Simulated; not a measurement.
# FePb: a scan of the volume

Aim, for FePb: follow energy and moments against volume.

Method: DFT PBE, scalar-relativistic, plane waves, PAW.

1 further run of the same task is left out (set aside as unsound or not needed).

**1. The system as given**

It takes space group Pm-3m (No. 221, cubic). The conventional cell has a = 3.399 Å, b = 3.399 Å, c = 3.399 Å, α = 90.00°, β = 90.00°, γ = 90.00°. Fe (site symmetry m-3m) is surrounded by 8 Pb at 2.94 Å. Around Pb (site symmetry m-3m) lie 8 Fe at 2.94 Å.

Structure file:

```
Fe Pb
1.0
     3.39864    0.00000    0.00000
     0.00000    3.39864    0.00000
     0.00000    0.00000    3.39864
Fe Pb
1 1
Direct
  0.00000 0.00000 0.00000
  0.50000 0.50000 0.50000
```

This cell was relaxed beforehand with the same method: volume 19.63 Å³/atom, gap on the mesh none (metal), site moments up to 2.7 μB.

This is a hypothetical structure, made by putting the elements on a prototype's sites.

**2. V/V0 = 0.8, start: ferromagnetic**

The input, input.yaml:

```yaml
crystal:
  lattice:
    - [3.1550196173, 0.0, 0.0]
    - [0.0, 3.1550196173, 0.0]
    - [0.0, 0.0, 3.1550196173]
  atoms:
    - { symbol: Fe, position: [0.0, 0.0, 0.0], spin: 3.0 }
    - { symbol: Pb, position: [0.5, 0.5, 0.5] }
basis:
  ecutwfc: 420
kpoints:
  mp_grid: { grid: [12, 12, 12] }
hamiltonian:
  xc: pbe
scf:
  occupations: { method: gaussian, width: 0.1 }
  lower_state_search: "off"
output:
  forces: true
  stress: true
  eigenvalues: true
  populations: true
magnetization:
  spin_polarized: true
```

Started as:

```sh
dft run input.yaml --threads 1 --pin off --max-ram 2560MiB --backend cpu --events-out ev --progress --plain --runs-dir out
```

Output:

```text
Warning: RAYON_NUM_THREADS=1 ignored (pool sized by the plan → 1); use --threads N
Engine: dft, aarch64-unknown-linux-gnu
Pseudopotentials: kind: paw
Pseudopotential: Fe, paw, valence charge 16, recommended cutoff 420 eV (normal), Fe.paw
Pseudopotential: Pb, paw, valence charge 14, recommended cutoff 420 eV (normal), Pb.paw
Functional definition: PBE
  parameter kappa = 0.804
  parameter beta = 0.06672455060314922
  exchange = pbe_x(kappa = kappa, mu = beta*pi^2/3)
  correlation = pbe_c(beta = beta)
Crystal: 2 atoms, lattice volume = 31.406 Å³
Basis set: ecut = 420 eV, 619 PW (Γ), exchange–correlation on 48×48×48 points (8 copies of the dense FFT grid, shifted against one another)
Bands: 21, of which v1, the nominal top of the filled ones, is band 15 counted from 1 (14 counted from 0)
Symmetry: 48 space group operations
Space group: Pm-3m (ITA 221), of the structure as read, at distance tolerance 3.2e-5 Å
Magnetic group: BNS 221.92 (UNI 1594), of the structure as read, at distance tolerance 3.2e-5 Å
k-points: 84 of 1728
Non-local potential: Fe, projectors of the file, l = 0: 3, l = 1: 2, l = 2: 3, l = 3: 1
Non-local potential: Pb, projectors of the file, l = 0: 2, l = 1: 2, l = 2: 2, l = 3: 2
PAW form: soft (Blöchl's): semilocal exchange-correlation on the pseudo side does not see the compensation charge
PAW one-centre angular grid: Fe, 590 points (default); XC on 64 Gauss nodes
PAW one-centre angular grid: Pb, 590 points (default); XC on 64 Gauss nodes
Initial density: superposition of atomic densities (chi_scale 0.1, normalization cell)
Starting moments: Σ|m| = 3 μB on 1 of 2 sites
Initial wavefunctions: pseudopotential atomic-orbital guess
Functional: x = pbe(κ = 0.804, μ = 0.2195149727645171), c = pbe(β = 0.06672455060314922)
SCF iter   1: F=—  HF=-16385.933259 eV  |F-HF|=—  |Δ(HF+E_count)|=         —  Δρ=1.26e-1 (↑2.55e-2 ↓1.26e-1)  dr2=6.87e0  dr2_m=1.07e0  M=1.725 μB ∫|m|=1.973 μB  β_m=0.30  ethr=3.10e-3  ⟨swp⟩=5.6  Hψ=15717  notcnv=0
preconditioner: auto → none  [metal: Δε(μ)=0.012 eV  Ē_g=15.030 eV  σ=0.100 eV  W_gap=0.07  n_scr=6 (ndim 8)  ℏωp=31.1 eV  f_vac=0.000  D(μ)=4.32/eV (n_scr^D=80)  sad-step TF]
SCF iter   2: F=—  HF=-16385.121493 eV  |F-HF|=—  |Δ(HF+E_count)|=   8.12e-1  Δρ=5.86e-2 (↑5.86e-2 ↓2.60e-2)  dr2=4.83e-1  dr2_m=3.88e-1  M=2.129 μB ∫|m|=2.419 μB  β_m=0.30  ethr=3.10e-3  ⟨swp⟩=3.0  Hψ=8726  notcnv=0  defer=223
Mixer restart at iter 2: flushing history
spin-set hold released at iteration 2 (the charge has settled, or the pull on large starting moments outlasts its swing): the magnetisation degrees of freedom join the quasi-Newton model from the next iteration; the mixer history was flushed
SCF iter   3: F=—  HF=-16385.025852 eV  |F-HF|=—  |Δ(HF+E_count)|=   9.56e-2  Δρ=4.02e-2 (↑2.77e-2 ↓4.02e-2)  dr2=2.92e-1  dr2_m=3.03e-1  M=2.000 μB ∫|m|=2.300 μB  β_m=0.45  ethr=1.61e-3  ⟨swp⟩=2.8  Hψ=6620  notcnv=0  defer=202
SCF iter   4: F=—  HF=-16385.114207 eV  |F-HF|=—  |Δ(HF+E_count)|=   8.84e-2  Δρ=4.31e-2 (↑4.31e-2 ↓1.98e-2)  dr2=9.36e-1  dr2_m=4.62e-2  M=2.132 μB ∫|m|=2.416 μB  β_m=0.42  ethr=9.73e-4  ⟨swp⟩=3.5  Hψ=6222  notcnv=0  defer=202
SCF iter   5: F=—  HF=-16385.038035 eV  |F-HF|=—  |Δ(HF+E_count)|=   7.62e-2  Δρ=1.52e-2 (↑6.87e-3 ↓1.52e-2)  dr2=1.95e-2  dr2_m=3.40e-2  M=1.912 μB ∫|m|=2.214 μB  β_m=0.53  ethr=9.73e-4  ⟨swp⟩=2.9  Hψ=6807  notcnv=0  defer=204
SCF iter   6: F=—  HF=-16385.045100 eV  |F-HF|=—  |Δ(HF+E_count)|=   7.06e-3  Δρ=7.16e-3 (↑4.26e-3 ↓7.16e-3)  dr2=1.77e-3  dr2_m=9.24e-3  M=1.812 μB ∫|m|=2.110 μB  β_m=0.77  ethr=6.50e-5  ⟨swp⟩=2.1  Hψ=4477  notcnv=0  defer=204
SCF iter   7: F=—  HF=-16385.053656 eV  |F-HF|=—  |Δ(HF+E_count)|=   8.56e-3  Δρ=7.47e-3 (↑2.72e-3 ↓7.47e-3)  dr2=2.85e-2  dr2_m=1.73e-3  M=1.642 μB ∫|m|=1.928 μB  β_m=0.77  ethr=5.90e-6  ⟨swp⟩=2.3  Hψ=5538  notcnv=0  defer=204
SCF iter   8: F=—  HF=-16385.051112 eV  |F-HF|=—  |Δ(HF+E_count)|=   2.54e-3  Δρ=1.39e-4 (↑1.39e-4 ↓9.71e-5)  dr2=1.03e-5  dr2_m=1.59e-6  M=1.607 μB ∫|m|=1.880 μB  β_m=0.77  ethr=5.90e-6  ⟨swp⟩=2.3  Hψ=6496  notcnv=0  defer=204
SCF iter   9: F=—  HF=-16385.051112 eV  |F-HF|=—  |Δ(HF+E_count)|=   3.91e-7  Δρ=2.91e-5 (↑2.47e-5 ↓2.91e-5)  dr2=3.66e-8  dr2_m=1.85e-7  M=1.607 μB ∫|m|=1.880 μB  β_m=0.89  ethr=3.43e-8  ⟨swp⟩=2.3  Hψ=6002  notcnv=0  defer=204
iter 10 did not close the SCF: its close was put off for a magnetic moment that had not settled (scf_convergence_deferred on its scf_iter line)
SCF iter  10: F=-16385.051113 eV  HF=-16385.051113 eV  |F-HF|=3.74e-8  |Δ(HF+E_count)|=   6.33e-7  Δρ=1.77e-5 (↑1.77e-5 ↓1.73e-5)  dr2=3.54e-9  dr2_m=8.43e-8  M=1.607 μB ∫|m|=1.880 μB  β_m=0.94  ethr=1.22e-10  ⟨swp⟩=10.9  Hψ=17165  notcnv=0
SCF iter  11: F=-16385.051113 eV  HF=-16385.051113 eV  |F-HF|=7.60e-10  |Δ(HF+E_count)|=   1.06e-7  Δρ=3.07e-6 (↑3.07e-6 ↓1.38e-6)  dr2=1.68e-9  dr2_m=1.29e-9  M=1.607 μB ∫|m|=1.879 μB  ethr=1.18e-11  ⟨swp⟩=2.1  Hψ=11812  notcnv=0
SCF 1 converged in 11 iterations: F = -16385.051113 eV  dr2 = 1.68e-9
SCF converged after 11 iterations
Magnetization: 1.6066 μB (15.8033 up, 14.1967 down)
Absolute magnetization: 1.8816 μB (∫|ρ↑−ρ↓|, with the PAW one-centre terms)
Spin contamination: 0.0587 ħ² per cell (⟨S²⟩ above its minimum at these occupations)
Per-site moments (μB) at R_I (Å): [(1.7330945087492822, 1.1270849444332738), (-0.045994725890779686, 1.1270849444332738)]
Free energy (F): -16385.051113 eV
Harris-Foulkes:  -16385.051113 eV  (|F-HF|=7.60e-10)
Internal energy: -16385.031017 eV  (E = F + TS)
E sigma→0 (E₀):  -16385.041065 eV
Entropy (-TS):   -0.020096 eV (-10.048 meV/atom)
Fermi energy:    18.486430 eV
--- Per-component energies (eV) ---
  E_band       = -147.646987
  E_kinetic    = 651.759471
  E_local      = -3049.511274  (includes V_loc(G=0)·N_el)
  E_nonlocal   = 574.459696
  E_hartree    = 1305.240737
  E_xc         = -339.351862
  E_vxc        = -285.758371  (∫ρ·V_xc dr)
  E_paw        = -11781.175068  (= ΣΔE_a)
  E_vpaw       = -649.080662  (= ΣTr[D̂ρ^β])
  E_aug_tail   = 0.000872  (compensation charges beyond the density's cutoff)
  E_ewald      = -3746.453589
  E_smearing   = -0.020096  (= −TS)
  E_closure    = 0.000000  (closes the sum)
  Σ components = -16385.051113   (vs F -16385.051113, Δ=0.00e0)
--- Forces (eV/Å), atoms counted from 1 ---
  atom   1  Fe    -0.00000000    -0.00000000    -0.00000000
  atom   2  Pb     0.00000000     0.00000000     0.00000000
  max |Σ_I F_I| component: 2.79e-29 eV/Å
--- Stress (GPa, compression-positive) ---
       20.302526       0.000000      -0.000000
       -0.000000      20.302526       0.000000
        0.000000       0.000000      20.302526
  P = ⅓ Tr σ = 20.3025 GPa (203.025 kbar)
--- Band table (eV; the first three rows and the last of 168) ---
  k-point 0 ↑: bands = ["-68.9829", "-35.0873", "-35.0873", "-35.0873", "0.8177", "0.8177", "1.5181", "1.5181", "1.5181", "4.9817", "15.8327", "15.8327", "17.2500", "17.2500", "17.2500", "21.3649", "21.3649", "21.3649", "25.6788", "28.3424", "28.3424"]
  k-point 1 ↑: bands = ["-68.9829", "-35.0887", "-35.0872", "-35.0872", "0.8224", "0.8547", "1.5042", "1.5042", "1.5206", "5.0972", "15.7972", "15.8270", "17.1507", "17.1507", "17.2425", "20.4635", "21.6137", "21.6137", "26.2100", "28.3689", "28.9358"]
  k-point 2 ↑: bands = ["-68.9826", "-35.0925", "-35.0869", "-35.0869", "0.8351", "0.9543", "1.4664", "1.4664", "1.5272", "5.4456", "15.5680", "15.8113", "16.9156", "16.9156", "17.2220", "18.9313", "22.2939", "22.2939", "26.6858", "28.4515", "30.7745"]
  k-point 83 ↓: bands = ["-67.0564", "-33.2264", "-33.2264", "-33.2264", "1.0135", "1.0135", "1.0135", "1.8245", "1.8245", "13.9515", "14.5662", "14.5662", "14.5662", "19.4504", "19.4504", "21.7628", "21.7628", "21.7628", "22.3359", "22.3359", "22.3359"]
--- Löwdin populations: 2 sites ---
  site symbol       q [e]    m [muB]
     0     Fe     15.6431     1.7391
     1     Pb     14.1581    -0.1077
  spilling = 0.006629 (of n_electrons = 30.000000)
```

It took 8.4 s on 1 thread of Arm Neoverse V2, shared host; peak memory 0.38 GiB.

Read-out: -8192.5205 eV/atom at zero smearing, pressure 20.30 GPa and no gap on the mesh. Site moments in spheres: Fe +1.73 μB; cell moment 1.61 μB.

**3. V/V0 = 0.86, start: ferromagnetic**

input.yaml: that of step 2 with these lines changed.

```diff
@@ -2,5 +2,5 @@
   lattice:
-    - [3.1550196173, 0.0, 0.0]
-    - [0.0, 3.1550196173, 0.0]
-    - [0.0, 0.0, 3.1550196173]
+    - [3.2320014878, 0.0, 0.0]
+    - [0.0, 3.2320014878, 0.0]
+    - [0.0, 0.0, 3.2320014878]
   atoms:
```

Started as:

```sh
dft run input.yaml --threads 1 --pin off --max-ram 2560MiB --backend cpu --events-out ev --progress --plain --runs-dir out
```

Output:

```text
Warning: RAYON_NUM_THREADS=1 ignored (pool sized by the plan → 1); use --threads N
[... 9 set-up lines as earlier in the session ...]
Crystal: 2 atoms, lattice volume = 33.761 Å³
Basis set: ecut = 420 eV, 691 PW (Γ), exchange–correlation on 48×48×48 points (8 copies of the dense FFT grid, shifted against one another)
Bands: 21, of which v1, the nominal top of the filled ones, is band 15 counted from 1 (14 counted from 0)
[... 2 set-up lines as earlier in the session ...]
Magnetic group: BNS 221.92 (UNI 1594), of the structure as read, at distance tolerance 3.2e-5 Å
k-points: 84 of 1728
[... 6 set-up lines as earlier in the session ...]
Starting moments: Σ|m| = 3 μB on 1 of 2 sites
[... 2 set-up lines as earlier in the session ...]
SCF iter   1: F=—  HF=-16386.152960 eV  |F-HF|=—  |Δ(HF+E_count)|=         —  Δρ=1.13e-1 (↑2.50e-2 ↓1.13e-1)  dr2=6.68e0  dr2_m=8.18e-1  M=1.847 μB ∫|m|=2.090 μB  β_m=0.30  ethr=3.10e-3  ⟨swp⟩=5.6  Hψ=15408  notcnv=0
preconditioner: auto → none  [metal: Δε(μ)=0.001 eV  Ē_g=14.564 eV  σ=0.100 eV  W_gap=0.01  n_scr=6 (ndim 8)  ℏωp=30.0 eV  f_vac=0.000  D(μ)=4.55/eV (n_scr^D=80)  sad-step TF]
SCF iter   2: F=—  HF=-16385.407616 eV  |F-HF|=—  |Δ(HF+E_count)|=   7.45e-1  Δρ=4.51e-2 (↑4.51e-2 ↓1.79e-2)  dr2=5.31e-1  dr2_m=1.25e-1  M=2.423 μB ∫|m|=2.650 μB  β_m=0.30  ethr=3.10e-3  ⟨swp⟩=3.0  Hψ=8681  notcnv=0  defer=224
Mixer restart at iter 2: flushing history
spin-set hold released at iteration 2 (the charge has settled, or the pull on large starting moments outlasts its swing): the magnetisation degrees of freedom join the quasi-Newton model from the next iteration; the mixer history was flushed
SCF iter   3: F=—  HF=-16385.339107 eV  |F-HF|=—  |Δ(HF+E_count)|=   6.85e-2  Δρ=4.38e-2 (↑1.64e-2 ↓4.38e-2)  dr2=6.43e-1  dr2_m=2.44e-1  M=2.111 μB ∫|m|=2.423 μB  β_m=0.31  ethr=1.77e-3  ⟨swp⟩=2.6  Hψ=6672  notcnv=0  defer=204
SCF iter   4: F=—  HF=-16385.328769 eV  |F-HF|=—  |Δ(HF+E_count)|=   1.03e-2  Δρ=3.11e-2 (↑3.11e-2 ↓1.89e-2)  dr2=5.57e-1  dr2_m=1.60e-2  M=2.407 μB ∫|m|=2.659 μB  β_m=0.16  ethr=1.77e-3  ⟨swp⟩=3.0  Hψ=5413  notcnv=0  defer=203
SCF iter   5: F=—  HF=-16385.271102 eV  |F-HF|=—  |Δ(HF+E_count)|=   5.77e-2  Δρ=1.27e-2 (↑1.27e-2 ↓9.86e-3)  dr2=7.35e-3  dr2_m=3.50e-2  M=2.221 μB ∫|m|=2.521 μB  β_m=0.39  ethr=1.77e-3  ⟨swp⟩=2.1  Hψ=5579  notcnv=0  defer=205
SCF iter   6: F=—  HF=-16385.288050 eV  |F-HF|=—  |Δ(HF+E_count)|=   1.69e-2  Δρ=5.69e-3 (↑5.11e-3 ↓5.69e-3)  dr2=1.49e-4  dr2_m=8.99e-3  M=2.093 μB ∫|m|=2.437 μB  β_m=0.70  ethr=2.45e-5  ⟨swp⟩=2.0  Hψ=6555  notcnv=0  defer=205
SCF iter   7: F=—  HF=-16385.291737 eV  |F-HF|=—  |Δ(HF+E_count)|=   3.69e-3  Δρ=5.55e-3 (↑7.77e-4 ↓5.55e-3)  dr2=1.15e-2  dr2_m=1.84e-3  M=2.024 μB ∫|m|=2.370 μB  β_m=0.70  ethr=4.97e-7  ⟨swp⟩=2.5  Hψ=6138  notcnv=0  defer=205
SCF iter   8: F=—  HF=-16385.291311 eV  |F-HF|=—  |Δ(HF+E_count)|=   4.26e-4  Δρ=2.54e-3 (↑3.08e-4 ↓2.54e-3)  dr2=2.03e-3  dr2_m=5.44e-4  M=2.024 μB ∫|m|=2.363 μB  β_m=0.85  ethr=4.97e-7  ⟨swp⟩=2.4  Hψ=6016  notcnv=0  defer=205
SCF iter   9: F=—  HF=-16385.291240 eV  |F-HF|=—  |Δ(HF+E_count)|=   7.11e-5  Δρ=1.63e-4 (↑1.63e-4 ↓1.08e-4)  dr2=1.26e-6  dr2_m=5.60e-6  M=2.019 μB ∫|m|=2.353 μB  β_m=0.93  ethr=4.97e-7  ⟨swp⟩=2.1  Hψ=5475  notcnv=0  defer=205
SCF iter  10: F=—  HF=-16385.291251 eV  |F-HF|=—  |Δ(HF+E_count)|=   1.08e-5  Δρ=3.13e-5 (↑1.43e-5 ↓3.13e-5)  dr2=2.03e-7  dr2_m=1.38e-7  M=2.017 μB ∫|m|=2.350 μB  β_m=0.96  ethr=4.21e-9  ⟨swp⟩=2.4  Hψ=6071  notcnv=0  defer=205
iter 11 met the thresholds in force, and the SCF goes on: an eigenvalue changes by 1.31 meV, over its tolerance of 0.50 meV (output.eigenvalues, Limitations)
SCF iter  11: F=-16385.291251 eV  HF=-16385.291251 eV  |F-HF|=4.89e-8  |Δ(HF+E_count)|=   9.38e-8  Δρ=7.54e-6 (↑5.38e-6 ↓7.54e-6)  dr2=5.05e-8  dr2_m=1.12e-9  M=2.017 μB ∫|m|=2.350 μB  β_m=0.98  ethr=3.33e-10  ⟨swp⟩=9.7  Hψ=16057  notcnv=0
SCF iter  12: F=-16385.291251 eV  HF=-16385.291251 eV  |F-HF|=2.91e-11  |Δ(HF+E_count)|=   4.18e-9  Δρ=7.16e-7 (↑7.16e-7 ↓6.21e-7)  dr2=6.89e-12  dr2_m=1.31e-10  M=2.017 μB ∫|m|=2.350 μB  ethr=1.68e-10  ⟨swp⟩=2.6  Hψ=10464  notcnv=0
SCF 1 converged in 12 iterations: F = -16385.291251 eV  dr2 = 6.89e-12
SCF converged after 12 iterations
an eigenvalue changed by more than its tolerance at an iteration that met the thresholds in force, so the SCF went on 1 time: the last check found none over its tolerance
Magnetization: 2.0167 μB (16.0084 up, 13.9916 down)
Absolute magnetization: 2.3509 μB (∫|ρ↑−ρ↓|, with the PAW one-centre terms)
Spin contamination: 0.0944 ħ² per cell (⟨S²⟩ above its minimum at these occupations)
Per-site moments (μB) at R_I (Å): [(2.170013660404952, 1.1545855998203591), (-0.05109574380863125, 1.1545855998203591)]
Free energy (F): -16385.291251 eV
Harris-Foulkes:  -16385.291251 eV  (|F-HF|=2.91e-11)
Internal energy: -16385.274968 eV  (E = F + TS)
E sigma→0 (E₀):  -16385.283109 eV
Entropy (-TS):   -0.016283 eV (-8.142 meV/atom)
Fermi energy:    17.061184 eV
--- Per-component energies (eV) ---
  E_band       = -190.970348
  E_kinetic    = 647.099973
  E_local      = -3182.249905  (includes V_loc(G=0)·N_el)
  E_nonlocal   = 575.418031
  E_hartree    = 1350.498463
  E_xc         = -338.221556
  E_vxc        = -284.133226  (∫ρ·V_xc dr)
  E_paw        = -11780.602839  (= ΣΔE_a)
  E_vpaw       = -648.103135  (= ΣTr[D̂ρ^β])
  E_aug_tail   = 0.001035  (compensation charges beyond the density's cutoff)
  E_ewald      = -3657.218171
  E_smearing   = -0.016283  (= −TS)
  E_closure    = 0.000000  (closes the sum)
  Σ components = -16385.291251   (vs F -16385.291251, Δ=0.00e0)
--- Forces (eV/Å), atoms counted from 1 ---
  atom   1  Fe    -0.00000000    -0.00000000    -0.00000000
  atom   2  Pb     0.00000000     0.00000000     0.00000000
  max |Σ_I F_I| component: 1.78e-28 eV/Å
--- Stress (GPa, compression-positive) ---
       12.029774       0.000000       0.000000
        0.000000      12.029774      -0.000000
        0.000000       0.000000      12.029774
  P = ⅓ Tr σ = 12.0298 GPa (120.298 kbar)
--- Band table (eV; the first three rows and the last of 168) ---
  k-point 0 ↑: bands = ["-70.8320", "-36.9250", "-36.9250", "-36.9250", "-0.4128", "-0.4128", "0.1550", "0.1550", "0.1550", "4.0868", "14.2609", "14.2609", "15.4072", "15.4072", "15.4072", "19.7002", "19.7002", "19.7002", "23.1486", "26.2715", "26.2715"]
  k-point 1 ↑: bands = ["-70.8319", "-36.9260", "-36.9250", "-36.9250", "-0.4092", "-0.3819", "0.1436", "0.1436", "0.1569", "4.1946", "14.2344", "14.2583", "15.3293", "15.3293", "15.4017", "18.7612", "19.9176", "19.9176", "23.7226", "26.3027", "26.8589"]
  k-point 2 ↑: bands = ["-70.8318", "-36.9287", "-36.9248", "-36.9248", "-0.3994", "-0.2984", "0.1125", "0.1125", "0.1622", "4.5184", "14.0496", "14.2509", "15.1398", "15.1398", "15.3866", "17.2155", "20.5216", "20.5216", "24.2807", "26.3990", "28.6133"]
  k-point 83 ↓: bands = ["-68.4303", "-34.5923", "-34.5923", "-34.5923", "-0.2593", "-0.2593", "-0.2593", "0.4099", "0.4099", "12.1465", "13.4368", "13.4368", "13.4368", "17.9496", "17.9496", "20.0473", "20.0473", "20.0473", "20.6543", "20.6543", "20.6543"]
--- Löwdin populations: 2 sites ---
  site symbol       q [e]    m [muB]
     0     Fe     15.5639     2.1740
     1     Pb     14.2470    -0.1286
  spilling = 0.006305 (of n_electrons = 30.000000)
```

It took 9.2 s on 1 thread of Arm Neoverse V2, shared host; peak memory 0.38 GiB.

Result: -8192.6416 eV/atom at zero smearing, pressure 12.03 GPa and no gap on the mesh. Site moments in spheres: Fe +2.17, Pb -0.05 μB; cell moment 2.02 μB.

[end of part 1 of 3]
